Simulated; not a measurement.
# Ge (ordered beta-tin type): the structure under pressure, part 4 of 4

The task, for Ge (ordered beta-tin type): follow the structure under pressure.

DFT PBE, scalar-relativistic, plane waves, PAW.

### Step 5. Cell and atoms relaxed at 16 GPa

It takes the final geometry of step 4.

Contents of input.yaml:

```yaml
crystal:
  lattice:
    - [-2.4892674174, 2.4892674174, 1.3663275398]
    - [2.4892674174, -2.4892674174, 1.3663275398]
    - [2.4892674174, 2.4892674174, -1.3663275398]
  atoms:
    - { symbol: Ge, position: [0.0, 0.0, 0.0] }
    - { symbol: Ge, position: [0.75, 0.25, 0.5] }
scf:
  occupations: { method: gaussian, width: 0.1 }
output:
  forces: true
  stress: true
  eigenvalues: true
  write_density: true
  write_potential: true
  elf: true
  volumetric_format: npy
hamiltonian:
  xc: pbe
basis:
  ecutwfc: 500
kpoints:
  mp_grid: { grid: [18, 18, 18] }
relax:
  f_tol: 0.003
  max_steps: 60
  cell: { stress_tol: 0.02, p_target: 16 }
```

Run with:

```sh
dft run input.yaml --threads 1 --pin off --max-ram 4096MiB --backend cpu --events-out ev --progress --plain --runs-dir out
```

Output:

```text
Warning: RAYON_NUM_THREADS=1 ignored (pool sized by the plan → 1); use --threads N
Engine: dft, x86_64-unknown-linux-gnu
Pseudopotentials: kind: paw
Pseudopotential: Ge, paw, valence charge 14, recommended cutoff 420 eV (normal), Ge.paw
Functional definition: PBE
  parameter kappa = 0.804
  parameter beta = 0.06672455060314922
  exchange = pbe_x(kappa = kappa, mu = beta*pi^2/3)
  correlation = pbe_c(beta = beta)
Crystal: 2 atoms, lattice volume = 33.866 Å³
Basis set: ecut = 500 eV, 845 PW (Γ), exchange–correlation on 60×60×60 points (8 copies of the dense FFT grid, shifted against one another)
Bands: 18, of which v1, the nominal top of the filled ones, is band 14 counted from 1 (13 counted from 0)
Symmetry: 16 space group operations
Space group: I41/amd (ITA 141), of the structure as read, at distance tolerance 3.2e-5 Å
k-points: 480 of 5832
Non-local potential: Ge, projectors of the file, l = 0: 2, l = 1: 2, l = 2: 3, l = 3: 1
PAW form: soft (Blöchl's): semilocal exchange-correlation on the pseudo side does not see the compensation charge
PAW one-centre angular grid: Ge, 590 points (default); XC on 64 Gauss nodes
Initial density: superposition of atomic densities (neutral atoms: chi_scale 0, normalization atom), corrected by the library's trained network
Initial wavefunctions: pseudopotential atomic-orbital guess
Functional: x = pbe(κ = 0.804, μ = 0.2195149727645171), c = pbe(β = 0.06672455060314922)
SCF iter   1: F=—  HF=-8589.355096 eV  |F-HF|=—  |Δ(HF+E_count)|=         —  Δρ=1.35e-3  dr2=2.49e-4  ethr=1.77e-3  ⟨swp⟩=5.1  Hψ=35691  notcnv=0
preconditioner: auto → Kerker (q_TF=auto, 2.643 Å⁻¹)  [metal: Δε(μ)=0.012 eV  Ē_g=23.986 eV  σ=0.100 eV  W_gap=0.07  n_scr=16 (ndim 8)  ℏωp=33.8 eV  f_vac=0.000  D(μ)=0.67/eV (n_scr^D=4)]
SCF iter   2: F=—  HF=-8589.355065 eV  |F-HF|=—  |Δ(HF+E_count)|=   3.08e-5  Δρ=7.73e-4  dr2=8.89e-5  ethr=8.89e-7  ⟨swp⟩=2.0  Hψ=18728  notcnv=0
SCF iter   3: F=—  HF=-8589.355136 eV  |F-HF|=—  |Δ(HF+E_count)|=   7.02e-5  Δρ=3.81e-4  dr2=2.15e-5  ethr=3.18e-7  ⟨swp⟩=2.0  Hψ=15285  notcnv=0
SCF iter   4: F=—  HF=-8589.355149 eV  |F-HF|=—  |Δ(HF+E_count)|=   1.36e-5  Δρ=1.60e-4  dr2=3.95e-6  ethr=7.67e-8  ⟨swp⟩=2.0  Hψ=10483  notcnv=0
SCF iter   5: F=—  HF=-8589.355143 eV  |F-HF|=—  |Δ(HF+E_count)|=   6.14e-6  Δρ=4.05e-5  dr2=2.55e-7  ethr=1.41e-8  ⟨swp⟩=2.0  Hψ=15210  notcnv=0
SCF iter   6: F=-8589.355143 eV  HF=-8589.355143 eV  |F-HF|=2.67e-9  |Δ(HF+E_count)|=   1.77e-7  Δρ=3.59e-6  dr2=2.52e-9  ethr=3.57e-10  ⟨swp⟩=7.7  Hψ=52871  notcnv=0
SCF 1 converged in 6 iterations: F = -8589.355143 eV  dr2 = 2.52e-9
relax step   1: F+E_penalty+E_count = -8589.35514290 eV  Δ(F+E_penalty+E_count) = +0.000e0 eV  max|allowed force component| = 2.082e-17 eV/Å  Δτ_max = 0.0000 Å  P = +11.994 GPa  Ω = 33.866 Å³  (6 SCF iters, dr2 threshold 1.00e-7 eV, accepted)
Crystal: 2 atoms, lattice volume = 32.330 Å³
Basis set: ecut = 500 eV, 821 PW (Γ), exchange–correlation on 60×60×60 points (8 copies of the dense FFT grid, shifted against one another)
Initial density: handed on by an earlier stage of this run
Initial wavefunctions: those handed on with the density
iter 1 solved again at ethr=1.52e-6 eV; its pass at ethr=3.10e-3 eV (dr2=4.26e-4 eV) is discarded
SCF iter   1: F=—  HF=-8589.211772 eV  |F-HF|=—  |Δ(HF+E_count)|=         —  Δρ=1.60e-3  dr2=4.34e-4  ethr=1.52e-6  ⟨swp⟩=1.0  Hψ=46512  notcnv=0
preconditioner: auto → none  [metal: Δε(μ)=0.017 eV  Ē_g=24.240 eV  σ=0.100 eV  W_gap=0.09  n_scr=8 (ndim 8)  ℏωp=34.6 eV  f_vac=0.000  D(μ)=0.68/eV (n_scr^D=4)]
SCF iter   2: F=—  HF=-8589.211956 eV  |F-HF|=—  |Δ(HF+E_count)|=   1.84e-4  Δρ=8.41e-4  dr2=1.12e-4  ethr=1.52e-6  ⟨swp⟩=1.0  Hψ=8640  notcnv=0
SCF iter   3: F=—  HF=-8589.212037 eV  |F-HF|=—  |Δ(HF+E_count)|=   8.19e-5  Δρ=5.72e-5  dr2=6.45e-7  ethr=4.02e-7  ⟨swp⟩=2.0  Hψ=15373  notcnv=0
SCF iter   4: F=-8589.212036 eV  HF=-8589.212036 eV  |F-HF|=2.43e-8  |Δ(HF+E_count)|=   1.70e-6  Δρ=1.99e-5  dr2=6.75e-8  ethr=7.14e-10  ⟨swp⟩=8.9  Hψ=69781  notcnv=0
SCF 2 converged in 4 iterations: F = -8589.212036 eV  dr2 = 6.75e-8
relax step   2: F+E_penalty+E_count = -8589.21203572 eV  Δ(F+E_penalty+E_count) = +1.431e-1 eV  max|allowed force component| = 6.939e-18 eV/Å  Δτ_max = 0.0000 Å  P = +18.119 GPa  Ω = 32.330 Å³  energy of the carried Pulay correction = +2.336e-4 eV  (4 SCF iters, dr2 threshold 2.00e-7 eV, accepted)
Crystal: 2 atoms, lattice volume = 32.850 Å³
iter 1 solved again at ethr=1.58e-7 eV; its pass at ethr=3.10e-3 eV (dr2=4.43e-5 eV) is discarded
SCF iter   1: F=—  HF=-8589.267242 eV  |F-HF|=—  |Δ(HF+E_count)|=         —  Δρ=5.56e-4  dr2=5.75e-5  ethr=1.58e-7  ⟨swp⟩=2.1  Hψ=51077  notcnv=0
preconditioner: auto → Kerker (q_TF=auto, 2.657 Å⁻¹)  [metal: Δε(μ)=0.021 eV  Ē_g=24.168 eV  σ=0.100 eV  W_gap=0.12  n_scr=16 (ndim 8)  ℏωp=34.3 eV  f_vac=0.000  D(μ)=0.67/eV (n_scr^D=4)]
SCF iter   2: F=—  HF=-8589.267271 eV  |F-HF|=—  |Δ(HF+E_count)|=   2.91e-5  Δρ=3.65e-4  dr2=2.57e-5  ethr=1.58e-7  ⟨swp⟩=1.0  Hψ=8640  notcnv=0
SCF iter   3: F=—  HF=-8589.267282 eV  |F-HF|=—  |Δ(HF+E_count)|=   1.07e-5  Δρ=3.88e-5  dr2=4.50e-7  ethr=9.19e-8  ⟨swp⟩=2.1  Hψ=10519  notcnv=0
SCF iter   4: F=—  HF=-8589.267282 eV  |F-HF|=—  |Δ(HF+E_count)|=   1.92e-7  Δρ=1.74e-5  dr2=1.10e-7  ethr=7.14e-10  ⟨swp⟩=7.0  Hψ=51220  notcnv=0
SCF iter   5: F=-8589.267282 eV  HF=-8589.267282 eV  |F-HF|=3.11e-10  |Δ(HF+E_count)|=   9.71e-8  Δρ=5.16e-6  dr2=9.17e-9  ethr=3.94e-10  ⟨swp⟩=7.9  Hψ=56620  notcnv=0
SCF 3 converged in 5 iterations: F = -8589.267282 eV  dr2 = 9.17e-9
relax step   3: F+E_penalty+E_count = -8589.26728193 eV  Δ(F+E_penalty+E_count) = -5.525e-2 eV  max|allowed force component| = 6.939e-18 eV/Å  Δτ_max = 0.0000 Å  P = +15.880 GPa  Ω = 32.850 Å³  energy of the carried Pulay correction = +1.532e-4 eV  (5 SCF iters, dr2 threshold 2.00e-7 eV, accepted)
Crystal: 2 atoms, lattice volume = 32.826 Å³
iter 1 solved again at ethr=2.22e-9 eV; its pass at ethr=3.10e-3 eV (dr2=6.20e-7 eV) is discarded
SCF iter   1: F=—  HF=-8589.264843 eV  |F-HF|=—  |Δ(HF+E_count)|=         —  Δρ=4.75e-5  dr2=5.75e-7  ethr=2.22e-9  ⟨swp⟩=2.0  Hψ=45208  notcnv=0
preconditioner: auto → Kerker (q_TF=auto, 2.657 Å⁻¹)  [metal: Δε(μ)=0.020 eV  Ē_g=24.167 eV  σ=0.100 eV  W_gap=0.11  n_scr=16 (ndim 8)  ℏωp=34.3 eV  f_vac=0.000  D(μ)=0.66/eV (n_scr^D=4)]
SCF iter   2: F=—  HF=-8589.264853 eV  |F-HF|=—  |Δ(HF+E_count)|=   9.49e-6  Δρ=3.11e-5  dr2=2.50e-7  ethr=2.05e-9  ⟨swp⟩=1.0  Hψ=8640  notcnv=0
SCF iter   3: F=-8589.264853 eV  HF=-8589.264853 eV  |F-HF|=8.66e-9  |Δ(HF+E_count)|=   3.09e-8  Δρ=4.22e-6  dr2=3.38e-9  ethr=2.98e-10  ⟨swp⟩=5.1  Hψ=50938  notcnv=0
SCF 4 converged in 3 iterations: F = -8589.264853 eV  dr2 = 3.38e-9
relax step   4: F+E_penalty+E_count = -8589.26485251 eV  Δ(F+E_penalty+E_count) = +2.429e-3 eV  max|allowed force component| = 6.939e-18 eV/Å  Δτ_max = 0.0000 Å  P = +15.983 GPa  Ω = 32.826 Å³  energy of the carried Pulay correction = +1.570e-4 eV  (3 SCF iters, dr2 threshold 8.36e-8 eV, accepted)
Crystal: 2 atoms, lattice volume = 32.822 Å³
iter 1 solved again at ethr=2.39e-9 eV; its pass at ethr=3.10e-3 eV (dr2=6.71e-7 eV) is discarded
SCF iter   1: F=—  HF=-8589.264467 eV  |F-HF|=—  |Δ(HF+E_count)|=         —  Δρ=4.79e-5  dr2=8.08e-7  ethr=2.39e-9  ⟨swp⟩=2.0  Hψ=45202  notcnv=0
preconditioner: auto → Kerker (q_TF=auto, 2.657 Å⁻¹)  [metal: Δε(μ)=0.013 eV  Ē_g=24.167 eV  σ=0.100 eV  W_gap=0.07  n_scr=16 (ndim 8)  ℏωp=34.3 eV  f_vac=0.000  D(μ)=0.66/eV (n_scr^D=4)]
SCF iter   2: F=—  HF=-8589.264476 eV  |F-HF|=—  |Δ(HF+E_count)|=   9.29e-6  Δρ=3.16e-5  dr2=3.58e-7  ethr=2.39e-9  ⟨swp⟩=1.0  Hψ=8640  notcnv=0
SCF iter   3: F=—  HF=-8589.264476 eV  |F-HF|=—  |Δ(HF+E_count)|=   9.92e-8  Δρ=7.11e-6  dr2=1.10e-8  ethr=1.28e-9  ⟨swp⟩=3.0  Hψ=15511  notcnv=0
SCF iter   4: F=-8589.264476 eV  HF=-8589.264476 eV  |F-HF|=5.24e-10  |Δ(HF+E_count)|=   1.59e-8  Δρ=2.19e-6  dr2=9.25e-10  ethr=3.13e-11  ⟨swp⟩=6.0  Hψ=44312  notcnv=0
SCF 5 converged in 4 iterations: F = -8589.264476 eV  dr2 = 9.25e-10
relax step   5: F+E_penalty+E_count = -8589.26447587 eV  Δ(F+E_penalty+E_count) = +3.766e-4 eV  max|allowed force component| = 6.939e-18 eV/Å  Δτ_max = 0.0000 Å  P = +16.000 GPa  Ω = 32.822 Å³  energy of the carried Pulay correction = +1.575e-4 eV  (4 SCF iters, dr2 threshold 8.75e-9 eV, accepted)
Initial wavefunctions: pseudopotential atomic-orbital guess (no wavefunctions were taken with the density)
iter 1 solved again at ethr=9.60e-8 eV; its pass at ethr=3.10e-3 eV (dr2=2.69e-5 eV) is discarded
SCF iter   1: F=—  HF=-8589.264326 eV  |F-HF|=—  |Δ(HF+E_count)|=         —  Δρ=1.94e-5  dr2=2.15e-8  ethr=9.60e-8  ⟨swp⟩=3.0  Hψ=57251  notcnv=0
SCF iter   2: F=—  HF=-8589.264336 eV  |F-HF|=—  |Δ(HF+E_count)|=   9.44e-6  Δρ=1.46e-5  dr2=2.31e-8  ethr=7.68e-11  ⟨swp⟩=2.0  Hψ=15368  notcnv=0
SCF iter   3: F=—  HF=-8589.264336 eV  |F-HF|=—  |Δ(HF+E_count)|=   2.25e-8  Δρ=4.74e-6  dr2=3.14e-9  ethr=7.68e-11  ⟨swp⟩=2.3  Hψ=12090  notcnv=0
SCF iter   4: F=—  HF=-8589.264336 eV  |F-HF|=—  |Δ(HF+E_count)|=  7.00e-10  Δρ=8.85e-7  dr2=1.79e-10  ethr=1.12e-11  ⟨swp⟩=2.0  Hψ=15365  notcnv=0
SCF iter   5: F=—  HF=-8589.264336 eV  |F-HF|=—  |Δ(HF+E_count)|=  1.18e-10  Δρ=1.62e-7  dr2=4.43e-12  ethr=1.00e-12  ⟨swp⟩=2.0  Hψ=15366  notcnv=0
SCF iter   6: F=-8589.264336 eV  HF=-8589.264336 eV  |F-HF|=1.82e-12  |Δ(HF+E_count)|=  3.64e-12  Δρ=4.06e-8  dr2=4.60e-13  ethr=1.00e-12  ⟨swp⟩=4.0  Hψ=30806  notcnv=0
SCF 6 converged in 6 iterations: F = -8589.264336 eV  dr2 = 4.60e-13
relax step   6: F+E_penalty+E_count = -8589.26433585 eV  Δ(F+E_penalty+E_count) = +1.400e-4 eV  max|allowed force component| = 6.939e-18 eV/Å  Δτ_max = 0.0000 Å  P = +15.995 GPa  Ω = 32.822 Å³  stress off target by 5.95e-3 GPa  SCF on the basis re-selected at this cell (its energy is not comparable with the rows above)  (6 SCF iters)
basis re-selected at this cell: Δ(F+E_penalty+E_count) = +1.400e-4 eV, ΔP = -0.006 GPa vs the last step (what re-selecting the basis moved, of the pressure what is left beyond the Pulay correction that the steps carried, after the strain that the cell walked since its last selection, with what the two solves' SCF thresholds leave and, on support functions, any second-order correction that the steps lacked; it is no measure of the basis error at this ecutwfc). This SCF's stress stands 5.95e-3 GPa from its target on what of the cell is left free (relax.cell.stress_tol is 2.00e-2 GPa) and its largest allowed force component is 6.94e-18 eV/Å (relax.f_tol is 3.00e-3 eV/Å): within both
SCF converged after 6 iterations
Free energy (F): -8589.264336 eV
Harris-Foulkes:  -8589.264336 eV  (|F-HF|=1.82e-12)
Internal energy: -8589.261039 eV  (E = F + TS)
E sigma→0 (E₀):  -8589.262688 eV
Entropy (-TS):   -0.003296 eV (-1.648 meV/atom)
Fermi energy:    13.205339 eV
--- Per-component energies (eV) ---
  E_band       = -171.605682
  E_kinetic    = 226.030358
  E_local      = -4091.583285  (includes V_loc(G=0)·N_el)
  E_nonlocal   = 835.299201
  E_hartree    = 1805.843064
  E_xc         = -153.425749
  E_vxc        = -132.242490  (∫ρ·V_xc dr)
  E_paw        = -4037.036270  (= ΣΔE_a)
  E_vpaw       = -620.795680  (= ΣTr[D̂ρ^β])
  E_aug_tail   = 0.000038  (compensation charges beyond the density's cutoff)
  E_ewald      = -3174.388396
  E_smearing   = -0.003296  (= −TS)
  E_closure    = 0.000000  (closes the sum)
  Σ components = -8589.264336   (vs F -8589.264336, Δ=0.00e0)
--- Forces (eV/Å), atoms counted from 1 ---
  atom   1  Ge    -0.00000000     0.00000000     0.00000000
  atom   2  Ge     0.00000000     0.00000000     0.00000000
  max |Σ_I F_I| component: 4.16e-17 eV/Å
--- Stress (GPa, compression-positive) ---
       15.994050       0.000000       0.000000
        0.000000      15.994050      -0.000000
        0.000000       0.000000      15.995483
  P = ⅓ Tr σ = 15.9945 GPa (159.945 kbar)
--- Band table (eV; the first three rows and the last of 480) ---
  k-point 0: bands = ["-11.7415", "-11.6643", "-11.6440", "-11.6242", "-11.4824", "-11.4824", "-11.4732", "-11.4732", "-11.3843", "-11.2940", "-1.2412", "9.6804", "10.5162", "10.5162", "16.2115", "21.7337", "21.7337", "22.1243"]
  k-point 1: bands = ["-11.7392", "-11.6649", "-11.6418", "-11.6257", "-11.4835", "-11.4811", "-11.4724", "-11.4723", "-11.3858", "-11.2965", "-1.2033", "9.0278", "10.5582", "11.0670", "16.4184", "21.1026", "21.5123", "22.3410"]
  k-point 2: bands = ["-11.7324", "-11.6665", "-11.6353", "-11.6298", "-11.4866", "-11.4773", "-11.4704", "-11.4696", "-11.3901", "-11.3038", "-1.0897", "8.0418", "10.6839", "11.7612", "17.0250", "20.1519", "20.9400", "22.2037"]
  k-point 479: bands = ["-11.6753", "-11.6753", "-11.5148", "-11.5148", "-11.4876", "-11.4876", "-11.4786", "-11.4786", "-11.4680", "-11.4680", "3.9546", "3.9546", "6.4290", "6.4290", "19.6167", "19.6167", "25.8780", "25.8780"]
--- Relaxed structure (5 steps of the walk, 5 accepted, 1 SCFs on fresh bases) ---
  F+E_penalty+E_count = -8589.26433585 eV   max|allowed force component| = 6.939e-18 eV/Å   (the final SCF, on the basis selected at the relaxed cell)
  cell:  # Å, volume = 32.8220 Å³
    - [-2.464096132635178, 2.464096132635178, 1.3514164144249179]
    - [2.464096132635178, -2.464096132635178, 1.3514164144249179]
    - [2.464096132635178, 2.464096132635178, -1.3514164144249179]
  atoms:
    - { symbol: Ge, position: [5.225430715158664e-34, 5.433965283077972e-34, 8.764496332840507e-36] }
    - { symbol: Ge, position: [0.7499999999999999, 0.24999999999999997, 0.49999999999999994] }
```

Run time: 39 s. Hardware: 1 thread of AMD EPYC 9R45 (Zen 5), shared host; peak memory 0.67 GiB.

Step by step:

| step | E - E(step 1) (eV/cell) | largest force component (eV/Å) | pressure (GPa) | volume (Å³) |
| --- | --- | --- | --- | --- |
| 1 | 0.0000 | 0.0000 | 11.99 | 33.87 |
| 2 | 0.1431 | 0.0000 | 18.12 | 32.33 |
| 3 | 0.0879 | 0.0000 | 15.88 | 32.85 |
| 4 | 0.0903 | 0.0000 | 15.98 | 32.83 |
| 5 | 0.0907 | 0.0000 | 16.00 | 32.82 |
| 6 | 0.0908 | 0.0000 | 15.99 | 32.82 |

Step 1 is the start. Step 6 repeats the geometry before it on a plane-wave basis chosen anew for that cell, so its energy need not be comparable with the rows above.

Lengths and angles in the start's conventional setting:

«Before» is this run's own start.

|  | before | after | change |
| --- | --- | --- | --- |
| a (Å) | 4.979 | 4.928 | -1.0 % |
| b (Å) | 4.979 | 4.928 | -1.0 % |
| c (Å) | 2.733 | 2.703 | -1.1 % |
| volume (Å³/atom) | 16.93 | 16.41 | -3.1 % |
| shortest distance (Å) | 2.581 | 2.555 | -1.0 % |
| space group (0.01 Å) | I4_1/amd | I4_1/amd | same |

Forces and stress were held to the start's 16 operations: a distortion of lower symmetry was not tested.

The maps below are laid out on this run's own conventional cell (a, b, c = 4.928, 4.928, 2.703 Å).

Density in a lattice plane of the grid's cell (edges 4.93 and 2.70 Å, at 0.000 of the third edge), which holds Ge.

Ten even steps from '0' (0.16 e/Å³) to '9' (56.56 e/Å³):
```
420000000001210000000002
000000000015751000000000
000000000014751000000000
000000000001210000000000
000000000000000000000000
000000000000000000000000
000000000000000000000000
000000000000000000000000
420000000000000000000002
961000000000000000000016
```
Columns run along the first of these edges and rows up along the second, over one cell in 24 and 10 even steps from the bottom left corner. Atoms in the plane (fractional): Ge at (0.00, 0.00), Ge at (0.50, 0.75).

ELF in the same plane.

Ten even steps from '0' (0.02) to '9' (0.63):
```
001478997531013579987410
234679986410001468997643
566778876310001467887766
777766666531013566666777
877544455555455555444577
776543335566666553334567
566554334577777543345566
234555555677777655555543
001467777766666777776410
300367997655455679976300
```
Columns run along the first of these edges and rows up along the second, over one cell in 24 and 10 even steps from the bottom left corner. Atoms in the plane (fractional): Ge at (0.00, 0.00), Ge at (0.50, 0.75).

Both are smooth fields of the valence electrons: close to the nuclei they are not physical.

Outside the cores ELF peaks at 0.64 on the Ge–Ge line, 1.2 Å from Ge.

### Step 6. The runs side by side

The summary covers parts 1 to 4.

```
step  volume (Å³/atom)  pressure (GPa)  energy above the lowest (meV/atom)  gap on the mesh (eV)  time
   2             18.31             4.0                                 0.0                  0.00  39 s
   3             17.55             8.0                                28.0                  0.00  39 s
   4             16.93            12.0                                66.4                  0.00  37 s
   5             16.41            16.0                               111.8                  0.00  39 s
```

In words: From 4 to 16 GPa the volume falls by 10.4 %; both ends are metals on the mesh. The space group stays I4_1/amd, which the runs' symmetry holds.
